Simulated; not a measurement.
# SnSeS: a closer look at a trial structure, part 2 of 2

Aim: for this structure of SnSeS, see whether it has a gap, which orbitals make up the states near it and how charge is shared, tighten the relaxation, compute its phonons and get the carriers' masses.

DFT PBE, scalar-relativistic, plane waves, PAW.

## (4) Force constants and dispersion

File input.yaml:

```yaml
crystal:
  lattice:
    - [3.9419662183, 0.0, 0.0]
    - [0.0, 1.9103608031, 6.7255111227]
    - [0.0, -1.9103608031, 6.7255111227]
  atoms:
    - { symbol: Sn, position: [0.5, 0.9416907421, 0.9416907421] }
    - { symbol: Se, position: [0.0, 0.0643925489, 0.0643925489] }
    - { symbol: S, position: [0.5, 0.327349709, 0.327349709] }
basis:
  ecutwfc: 420
kpoints:
  mp_grid: { grid: [10, 10, 10] }
hamiltonian:
  xc: pbe
scf:
  occupations: { method: fixed }
output:
  eigenvalues: true
phonons:
  method: dfpt
  dielectric: true
  rigid_motions: translations
  eigenvectors: true
  qmesh: [2, 2, 2]
  temperatures: { t_max: 1000, t_step: 100 }
  qpath:
    path:
      - [[0.0, 0.0, 0.0], [0.0, -0.5, -0.5], [0.0, -0.27017066, -0.72982934]]
      - [[0.0, 0.27017066, -0.27017066], [0.0, 0.0, 0.0], [-0.5, 0.0, 0.0], [-0.5, 0.27017066, -0.27017066]]
      - [[-0.5, -0.27017066, -0.72982934], [-0.5, -0.5, -0.5], [0.0, -0.5, -0.5]]
      - [[0.0, 0.0, 0.0], [0.0, 0.0, -0.5], [-0.5, 0.0, -0.5], [-0.5, 0.0, 0.0], [-0.5, -0.5, -0.5]]
    npoints: 8
```

The run is started by

```console
$ dft run input.yaml --threads 1 --pin off --max-ram 3072MiB --backend cpu --events-out ev --progress --plain --runs-dir out
```

The log of the run:

```text
Warning: phonons: the dynamical matrix that this run interpolates holds no multipole term above the dipole-dipole one, and a site of this crystal is no centre of inversion, so its interpolated transverse optical and acoustic branches and sound speeds can stay off near Gamma, and the density of states and the thermodynamics with them. What a run solves at a wave vector of phonons.qpoints, Gamma apart, where the deck admits one, is free of this, and under fd what a larger phonons.supercell samples
Warning: RAYON_NUM_THREADS=1 ignored (pool sized by the plan → 1); use --threads N
Engine: dft, x86_64-unknown-linux-gnu
Pseudopotentials: kind: paw
Pseudopotential: Sn, paw, valence charge 14, recommended cutoff 420 eV (normal), Sn.paw
Pseudopotential: Se, paw, valence charge 16, recommended cutoff 420 eV (normal), Se.paw
Pseudopotential: S, paw, valence charge 6, recommended cutoff 420 eV (normal), S.paw
Functional definition: PBE
  parameter kappa = 0.804
  parameter beta = 0.06672455060314922
  exchange = pbe_x(kappa = kappa, mu = beta*pi^2/3)
  correlation = pbe_c(beta = beta)
Crystal: 3 atoms, lattice volume = 101.294 Å³
Basis set: ecut = 420 eV, 2009 PW (Γ), exchange–correlation on 54×96×96 points (8 copies of the dense FFT grid, shifted against one another)
Bands: 22, of which v1, the nominal top of the filled ones, is band 18 counted from 1 (17 counted from 0)
Symmetry: 4 space group operations
k-points: 504 of 1000 (irreducible under 1 space group operation, time reversal used)
Non-local potential: Sn, projectors of the file, l = 0: 2, l = 1: 2, l = 2: 2, l = 3: 2
Non-local potential: Se, projectors of the file, l = 0: 2, l = 1: 2, l = 2: 3, l = 3: 1
Non-local potential: S, projectors of the file, l = 0: 2, l = 1: 2, l = 2: 2
PAW form: soft (Blöchl's): semilocal exchange-correlation on the pseudo side does not see the compensation charge
PAW one-centre angular grid: Sn, 590 points (default); XC on 64 Gauss nodes
PAW one-centre angular grid: Se, 590 points (default); XC on 64 Gauss nodes
PAW one-centre angular grid: S, 110 points (default); XC on 64 Gauss nodes
Initial density: superposition of atomic densities (neutral atoms: chi_scale 0, normalization atom), corrected by the library's trained network
Initial wavefunctions: pseudopotential atomic-orbital guess
Functional: x = pbe(κ = 0.804, μ = 0.2195149727645171), c = pbe(β = 0.06672455060314922)
SCF iter   1: F=—  HF=-12396.229047 eV  |F-HF|=—  |Δ(HF+E_count)|=         —  Δρ=1.90e-3  dr2=1.46e-2  ethr=1.77e-3  ⟨swp⟩=5.0  Hψ=46404  notcnv=0  defer=935
preconditioner: auto → Resta (q_TF=auto, 2.296 Å⁻¹)  ε∞=3.7  [insulator: Δε(μ)=0.408 eV  Ē_g=9.052 eV  n_scr=18 (ndim 8)  ℏωp=14.8 eV  f_vac=0.186  ε∞_Penn≈3.7]
SCF iter   2: F=—  HF=-12396.225583 eV  |F-HF|=—  |Δ(HF+E_count)|=   3.46e-3  Δρ=6.93e-4  dr2=1.09e-3  ethr=4.06e-5  ⟨swp⟩=2.6  Hψ=18102  notcnv=0  defer=1008
SCF iter   3: F=—  HF=-12396.225496 eV  |F-HF|=—  |Δ(HF+E_count)|=   8.67e-5  Δρ=3.57e-4  dr2=2.56e-4  ethr=3.03e-6  ⟨swp⟩=3.0  Hψ=21168  notcnv=0  defer=1008
SCF iter   4: F=—  HF=-12396.225514 eV  |F-HF|=—  |Δ(HF+E_count)|=   1.80e-5  Δρ=1.17e-4  dr2=2.78e-5  ethr=7.10e-7  ⟨swp⟩=2.0  Hψ=14589  notcnv=0  defer=1008
SCF iter   5: F=—  HF=-12396.225520 eV  |F-HF|=—  |Δ(HF+E_count)|=   6.26e-6  Δρ=3.92e-5  dr2=2.05e-6  ethr=7.72e-8  ⟨swp⟩=2.0  Hψ=14985  notcnv=0  defer=331
SCF iter   6: F=—  HF=-12396.225523 eV  |F-HF|=—  |Δ(HF+E_count)|=   2.74e-6  Δρ=1.42e-5  dr2=3.77e-7  ethr=5.69e-9  ⟨swp⟩=2.0  Hψ=20085  notcnv=0  defer=7
SCF iter   7: F=—  HF=-12396.225523 eV  |F-HF|=—  |Δ(HF+E_count)|=   2.30e-7  Δρ=4.14e-6  dr2=3.36e-8  ethr=1.05e-9  ⟨swp⟩=2.0  Hψ=20144  notcnv=0  defer=8
SCF iter   8: F=—  HF=-12396.225523 eV  |F-HF|=—  |Δ(HF+E_count)|=   5.96e-8  Δρ=1.50e-6  dr2=3.87e-9  ethr=9.34e-11  ⟨swp⟩=2.4  Hψ=17239  notcnv=0  defer=8
SCF iter   9: F=—  HF=-12396.225523 eV  |F-HF|=—  |Δ(HF+E_count)|=   9.93e-9  Δρ=4.50e-7  dr2=3.22e-10  ethr=1.08e-11  ⟨swp⟩=2.0  Hψ=14868  notcnv=0  defer=8
SCF iter  10: F=-12396.225523 eV  HF=-12396.225523 eV  |F-HF|=6.55e-11  |Δ(HF+E_count)|=  8.95e-10  Δρ=1.21e-7  dr2=2.27e-11  ethr=1.00e-12  ⟨swp⟩=9.6  Hψ=71537  notcnv=0
SCF 1 converged in 10 iterations: F = -12396.225523 eV  dr2 = 2.27e-11
NSCF: frozen V_eff on 55 k-points
DFPT response loops at Γ: preconditioner auto → none (the input reference at scf.mixing.eps_inf says where Resta's filter doesn't serve); β = 0.50; Broyden in place of MSR1
the response loops of the zone centre start from zero, take more passes and end by a threshold: the memory limit or budget leaves too little room for the subspace of the ground state's own states beside the solves, or none could be made (phonons.method)
── the response to a field inside a basis, on 12×12×12 k-points: an SCF that follows is theirs, and a resumed run solves both again ──
Bands: 19, of which v1, the nominal top of the filled ones, is band 18 counted from 1 (17 counted from 0)
k-points: 252 of 1728 (time reversal used)
Initial density: handed on by an earlier stage of this run
Initial wavefunctions: pseudopotential atomic-orbital guess (no wavefunctions were taken with the density)
Eigensolver: Dense (252 Hₖ)
SCF iter   1: F=—  HF=-12396.219796 eV  |F-HF|=—  |Δ(HF+E_count)|=         —  Δρ=6.46e-5  dr2=9.51e-7  ethr=1.00e-1
preconditioner: auto → Resta (q_TF=auto, 2.296 Å⁻¹)  ε∞=5.3  [insulator: Δε(μ)=0.425 eV  Ē_g=7.087 eV  n_scr=18 (ndim 8)  ℏωp=14.8 eV  f_vac=0.186  ε∞_Penn≈5.3]
SCF iter   2: F=—  HF=-12396.219799 eV  |F-HF|=—  |Δ(HF+E_count)|=   3.07e-6  Δρ=3.57e-5  dr2=3.48e-7  ethr=2.64e-9
SCF iter   3: F=-12396.219801 eV  HF=-12396.219801 eV  |F-HF|=8.60e-8  |Δ(HF+E_count)|=   1.28e-6  Δρ=9.92e-6  dr2=4.80e-8  ethr=9.68e-10
SCF 1 converged in 3 iterations: F = -12396.219801 eV  dr2 = 4.80e-8
DFPT response loops at Γ: mixed as the last ones told, above
Step cancelled. What follows is not a result of the run: it is the report of the run's own solve, on kpoints, which converged after 10 SCF iterations.
Free energy (F): -12396.225523 eV
Harris-Foulkes:  -12396.225523 eV  (|F-HF|=6.55e-11)
Internal energy: -12396.225523 eV  (E = F + TS)
E sigma→0 (E₀):  -12396.225523 eV
Fermi energy:    4.319094 eV
--- Per-component energies (eV) ---
  E_band       = -625.784771
  E_kinetic    = 409.561544
  E_local      = -4953.932094  (includes V_loc(G=0)·N_el)
  E_nonlocal   = -597.964007
  E_hartree    = 2471.411922
  E_xc         = -580.985043
  E_vxc        = -278.041170  (∫ρ·V_xc dr)
  E_paw        = -6652.333877  (= ΣΔE_a)
  E_vpaw       = -148.232356  (= ΣTr[D̂ρ^β])
  E_aug_tail   = -0.000579  (compensation charges beyond the density's cutoff)
  E_ewald      = -2491.983391
  E_smearing   = -0.000000  (= −TS)
  E_closure    = -0.000000  (closes the sum)
  Σ components = -12396.225523   (vs F -12396.225523, Δ=0.00e0)
--- Band table (eV; the first three rows and the last of 504) ---
  k-point 0: bands = ["-43.0717", "-43.0686", "-42.8951", "-42.8635", "-42.8188", "-17.6855", "-17.6447", "-17.6393", "-17.6138", "-17.5584", "-9.3894", "-8.1168", "-1.8505", "1.3969", "1.6069", "2.7561", "3.4084", "3.9095", "4.6408", "6.0613", "9.1230", "9.2735"]
  k-point 1: bands = ["-43.0717", "-43.0686", "-42.8951", "-42.8635", "-42.8188", "-17.6825", "-17.6469", "-17.6391", "-17.6125", "-17.5596", "-9.3282", "-8.0946", "-1.8962", "1.0383", "1.6544", "2.6752", "3.4201", "3.6168", "4.9020", "6.4368", "9.1045", "9.1839"]
  k-point 2: bands = ["-43.0717", "-43.0686", "-42.8951", "-42.8636", "-42.8187", "-17.6780", "-17.6504", "-17.6387", "-17.6083", "-17.5629", "-9.1562", "-8.0378", "-2.1057", "0.4832", "1.7849", "2.3656", "3.1460", "3.4488", "5.2178", "7.3233", "8.7791", "9.0288"]
  k-point 503: bands = ["-43.0717", "-43.0683", "-42.8951", "-42.8635", "-42.8187", "-17.6742", "-17.6528", "-17.6434", "-17.6011", "-17.5672", "-8.6375", "-8.0702", "-2.9997", "0.2244", "1.6215", "1.6442", "2.8253", "4.3168", "4.9322", "7.9563", "8.2115", "8.9921"]
End of that report.
Error: SIGTERM received: cancelled by the caller after 1 completed SCF iterations
```

It took 30 min on 1 thread of Intel Xeon 6975P-C (Granite Rapids), shared host.

The run hit its time limit, so its numbers aren't used.

## (5) Phonons at the zone centre

File input.yaml:

```yaml
crystal:
  lattice:
    - [3.9419662183, 0.0, 0.0]
    - [0.0, 1.9103608031, 6.7255111227]
    - [0.0, -1.9103608031, 6.7255111227]
  atoms:
    - { symbol: Sn, position: [0.5, 0.9416907421, 0.9416907421] }
    - { symbol: Se, position: [0.0, 0.0643925489, 0.0643925489] }
    - { symbol: S, position: [0.5, 0.327349709, 0.327349709] }
basis:
  ecutwfc: 420
kpoints:
  mp_grid: { grid: [10, 10, 10] }
hamiltonian:
  xc: pbe
scf:
  occupations: { method: fixed }
output:
  eigenvalues: true
phonons:
  method: dfpt
  dielectric: true
  rigid_motions: translations
  eigenvectors: true
```

The run is started by

```console
$ dft run input.yaml --threads 1 --pin off --max-ram 3072MiB --backend cpu --events-out ev --progress --plain --runs-dir out
```

The log of the run:

```text
Warning: RAYON_NUM_THREADS=1 ignored (pool sized by the plan → 1); use --threads N
[... 10 set-up lines as earlier in the session ...]
Crystal: 3 atoms, lattice volume = 101.294 Å³
Basis set: ecut = 420 eV, 2009 PW (Γ), exchange–correlation on 54×96×96 points (8 copies of the dense FFT grid, shifted against one another)
Bands: 22, of which v1, the nominal top of the filled ones, is band 18 counted from 1 (17 counted from 0)
[... 1 set-up line as earlier in the session ...]
k-points: 504 of 1000 (irreducible under 1 space group operation, time reversal used)
[... 10 set-up lines as earlier in the session ...]
SCF iter   1: F=—  HF=-12396.229047 eV  |F-HF|=—  |Δ(HF+E_count)|=         —  Δρ=1.90e-3  dr2=1.46e-2  ethr=1.77e-3  ⟨swp⟩=5.0  Hψ=46404  notcnv=0  defer=935
preconditioner: auto → Resta (q_TF=auto, 2.296 Å⁻¹)  ε∞=3.7  [insulator: Δε(μ)=0.408 eV  Ē_g=9.052 eV  n_scr=18 (ndim 8)  ℏωp=14.8 eV  f_vac=0.186  ε∞_Penn≈3.7]
SCF iter   2: F=—  HF=-12396.225583 eV  |F-HF|=—  |Δ(HF+E_count)|=   3.46e-3  Δρ=6.93e-4  dr2=1.09e-3  ethr=4.06e-5  ⟨swp⟩=2.6  Hψ=18102  notcnv=0  defer=1008
SCF iter   3: F=—  HF=-12396.225496 eV  |F-HF|=—  |Δ(HF+E_count)|=   8.67e-5  Δρ=3.57e-4  dr2=2.56e-4  ethr=3.03e-6  ⟨swp⟩=3.0  Hψ=21168  notcnv=0  defer=1008
SCF iter   4: F=—  HF=-12396.225514 eV  |F-HF|=—  |Δ(HF+E_count)|=   1.80e-5  Δρ=1.17e-4  dr2=2.78e-5  ethr=7.10e-7  ⟨swp⟩=2.0  Hψ=14589  notcnv=0  defer=1008
SCF iter   5: F=—  HF=-12396.225520 eV  |F-HF|=—  |Δ(HF+E_count)|=   6.26e-6  Δρ=3.92e-5  dr2=2.05e-6  ethr=7.72e-8  ⟨swp⟩=2.0  Hψ=14985  notcnv=0  defer=331
SCF iter   6: F=—  HF=-12396.225523 eV  |F-HF|=—  |Δ(HF+E_count)|=   2.74e-6  Δρ=1.42e-5  dr2=3.77e-7  ethr=5.69e-9  ⟨swp⟩=2.0  Hψ=20085  notcnv=0  defer=7
SCF iter   7: F=—  HF=-12396.225523 eV  |F-HF|=—  |Δ(HF+E_count)|=   2.30e-7  Δρ=4.14e-6  dr2=3.36e-8  ethr=1.05e-9  ⟨swp⟩=2.0  Hψ=20144  notcnv=0  defer=8
SCF iter   8: F=—  HF=-12396.225523 eV  |F-HF|=—  |Δ(HF+E_count)|=   5.96e-8  Δρ=1.50e-6  dr2=3.87e-9  ethr=9.34e-11  ⟨swp⟩=2.4  Hψ=17239  notcnv=0  defer=8
SCF iter   9: F=—  HF=-12396.225523 eV  |F-HF|=—  |Δ(HF+E_count)|=   9.93e-9  Δρ=4.50e-7  dr2=3.22e-10  ethr=1.08e-11  ⟨swp⟩=2.0  Hψ=14868  notcnv=0  defer=8
SCF iter  10: F=-12396.225523 eV  HF=-12396.225523 eV  |F-HF|=6.55e-11  |Δ(HF+E_count)|=  8.95e-10  Δρ=1.21e-7  dr2=2.27e-11  ethr=1.00e-12  ⟨swp⟩=9.6  Hψ=71537  notcnv=0
SCF 1 converged in 10 iterations: F = -12396.225523 eV  dr2 = 2.27e-11
NSCF: frozen V_eff on 55 k-points
DFPT response loops at Γ: preconditioner auto → none (the input reference at scf.mixing.eps_inf says where Resta's filter doesn't serve); β = 0.50; Broyden in place of MSR1
the response loops of the zone centre start from zero, take more passes and end by a threshold: the memory limit or budget leaves too little room for the subspace of the ground state's own states beside the solves, or none could be made (phonons.method)
```

Wall time 10 min (1 thread of Intel Xeon 6975P-C (Granite Rapids), shared host).

Time ran out before the run ended; nothing from it is used below.

## (6) Band edges anywhere in the zone

File input.yaml:

```yaml
crystal:
  lattice:
    - [3.9423119, 0.0, 0.0]
    - [0.0, 1.9104699, 6.7249518]
    - [0.0, -1.9104699, 6.7249518]
  atoms:
    - { symbol: Sn, position: [0.5, 0.941673, 0.941673] }
    - { symbol: Se, position: [0.0, 0.064414, 0.064414] }
    - { symbol: S, position: [0.5, 0.327346, 0.327346] }
basis:
  ecutwfc: 420
kpoints:
  mp_grid: { grid: [10, 10, 10] }
  band_path: { path: [VBM, CBM], npoints: 2 }
hamiltonian:
  xc: pbe
scf:
  occupations: { method: gaussian, width: 0.02 }
output:
  forces: false
  stress: false
  eigenvalues: true
checkpoint:
  read: start.run
  write: ck
  compress: false
  write_wavefunctions: false
  write_every: 100000
```

The run is started by

```console
$ dft run input.yaml --threads 1 --pin off --max-ram 3072MiB --backend cpu --events-out ev --progress --plain --runs-dir out
```

The log of the run, shortened:

```text
[...]
SCF converged after 2 iterations
Free energy (F): -12396.225549 eV
[...]
E sigma→0 (E₀):  -12396.225549 eV
Fermi energy:    4.480412 eV
[...]
--- Band table (eV; the first three rows and the last of 186) ---
  k-point 0: bands = ["-43.0716", "-43.0686", "-42.8949", "-42.8634", "-42.8187", "-17.6860", "-17.6453", "-17.6398", "-17.6144", "-17.5590", "-9.3892", "-8.1170", "-1.8510", "1.3950", "1.6072", "2.7560", "3.4073", "3.9098", "4.6395", "6.0604", "9.1212", "9.2727"]
[...]
```

Run time: 25 s. Hardware: 1 thread of Intel Xeon 6975P-C (Granite Rapids), shared host; peak memory 0.64 GiB.

start.run is the saved state of the run that this one goes on from.

## (7) Levels beside the edges

input.yaml: that of step 6 with these lines changed.

```diff
@@ -13,3 +13,2 @@
   mp_grid: { grid: [10, 10, 10] }
-  band_path: { path: [VBM, CBM], npoints: 2 }
 hamiltonian:
@@ -22,2 +21,35 @@
   eigenvalues: true
+  eigenstates:
+    kpoints:
+      - [-0.5, -0.005208, -0.005208]
+      - [-0.487451231, -0.005208, -0.005208]
+      - [-0.512548769, -0.005208, -0.005208]
+      - [-0.5, 0.000873215, -0.011289215]
+      - [-0.5, -0.011289215, 0.000873215]
+      - [-0.5, 0.016198186, 0.016198186]
+      - [-0.5, -0.026614186, -0.026614186]
+      - [-0.491126681, -0.000907932, -0.009508068]
+      - [-0.508873319, -0.009508068, -0.000907932]
+      - [-0.491126681, 0.00992846, 0.00992846]
+      - [-0.508873319, -0.02034446, -0.02034446]
+      - [-0.5, 0.014228528, 0.005628392]
+      - [-0.5, -0.024644528, -0.016044392]
+      - [-0.492754965, 0.010661858, 0.003639877]
+      - [-0.507245035, -0.021077858, -0.014055877]
+      - [0.0, 0.0, 0.0]
+      - [0.012548769, 0.0, 0.0]
+      - [-0.012548769, 0.0, 0.0]
+      - [0.0, 0.006081215, -0.006081215]
+      - [0.0, -0.006081215, 0.006081215]
+      - [0.0, 0.021406186, 0.021406186]
+      - [0.0, -0.021406186, -0.021406186]
+      - [0.008873319, 0.004300068, -0.004300068]
+      - [-0.008873319, -0.004300068, 0.004300068]
+      - [0.008873319, 0.01513646, 0.01513646]
+      - [-0.008873319, -0.01513646, -0.01513646]
+      - [0.0, 0.019436528, 0.010836392]
+      - [0.0, -0.019436528, -0.010836392]
+      - [0.007245035, 0.015869858, 0.008847877]
+      - [-0.007245035, -0.015869858, -0.008847877]
+    e_range: [-1.820212, 1.820212]
 checkpoint:
```

The run is started by

```console
$ dft run input.yaml --threads 1 --pin off --max-ram 3072MiB --backend cpu --events-out ev --progress --plain --runs-dir out
```

The log of the run, shortened:

```text
Warning: checkpoint.read: basis.xc_grid differs: saved 2, current 1 (points along each axis for each point of the dense box; where the key is left out runs that use forces, runs that use the stress, dielectric runs by a finite field, finite-displacement phonons, runs of [...]
Warning: RAYON_NUM_THREADS=1 ignored (pool sized by the plan → 1); use --threads N
[...]
[... 5 set-up lines as earlier in the session ...]
[...]
Crystal: 3 atoms, lattice volume = 101.300 Å³
Basis set: ecut = 420 eV, 2009 PW (Γ)
Bands: 22, of which v1, the nominal top of the filled ones, is band 18 counted from 1 (17 counted from 0)
[... 2 set-up lines as earlier in the session ...]
k-points: 186 of 1000 (time reversal used)
[...]
SCF iter   1: F=—  HF=-12396.225549 eV  |F-HF|=—  |Δ(HF+E_count)|=         —  Δρ=4.08e-6  dr2=3.04e-8  ethr=2.59e-7  ⟨swp⟩=3.0  Hψ=31351  notcnv=0
[...]
SCF iter   2: F=-12396.225549 eV  HF=-12396.225549 eV  |F-HF|=1.27e-8  |Δ(HF+E_count)|=   2.01e-8  Δρ=1.62e-6  dr2=4.55e-9  ethr=8.45e-11  ⟨swp⟩=6.0  Hψ=14654  notcnv=0
[...]
NSCF: frozen V_eff on 30 k-points
SCF converged after 2 iterations
Free energy (F): -12396.225549 eV
[...]
E sigma→0 (E₀):  -12396.225549 eV
Fermi energy:    4.480412 eV
[...]
--- Band table (eV; the first three rows and the last of 186) ---
  k-point 0: bands = ["-43.0716", "-43.0686", "-42.8949", "-42.8634", "-42.8187", "-17.6860", "-17.6453", "-17.6398", "-17.6144", "-17.5590", "-9.3892", "-8.1170", "-1.8510", "1.3950", "1.6072", "2.7560", "3.4073", "3.9098", "4.6395", "6.0604", "9.1212", "9.2727"]
[...]
```

Wall time 19 s (1 thread of Intel Xeon 6975P-C (Granite Rapids), shared host); peak memory 0.6 GiB.

The search puts the valence top at k = (-0.500, -0.005, -0.005) and the conduction bottom at (0.000, 0.000, 0.000), 0.32 eV apart.

Curvature masses (electron masses; step 0.02 1/Å; n/a where the band is flat or the point is no extremum):

```tsv
carrier	band	x	y	z	[110]	[101]	[011]	[111]
hole	18	1.97	0.38	n/a	0.64	3.89	0.76	0.95
electron	19	0.20	0.29	0.28	0.24	0.23	0.29	0.25
```

Spin-orbit coupling is left out. With atoms this heavy it splits and remixes the bands at the edges, so these masses, of holes above all, would change.

## (8) Summary of results

This closing draws on all 2 parts.

```
                                     quantity                                                                                   value
                                          gap                                                           0.32 eV, indirect on the path
                                Bader charges                                                           Sn +1.30, Se -0.56, S -0.74 e
                            gap over the zone                                                                       0.32 eV, indirect
valence top, conduction bottom (fractional k)                                         (-0.500, -0.005, -0.005), (0.000, 0.000, 0.000)
                                  hole masses  0.38 to 3.89 m0 along the directions sampled, bands without a fitted extremum left out
                              electron masses                                            0.20 to 0.29 m0 along the directions sampled
```

In words: The gap is 0.32 eV, with the valence top at Z and the conduction bottom at Γ on the path. Of the projected weight, the top eV of the valence band is Se 4p (70 %) and S 3p (28 %), and the lowest eV of the conduction band Sn 5s (32 %) and Se 4p (28 %). By Bader's charges (1.3 e at most) the bonding is polar. The curvatures give 0.20 to 0.29 m0 for electrons and 0.38 to 3.89 m0 for holes. These cover the sampled directions only, and leave out those where a band is flat or has no extremum.
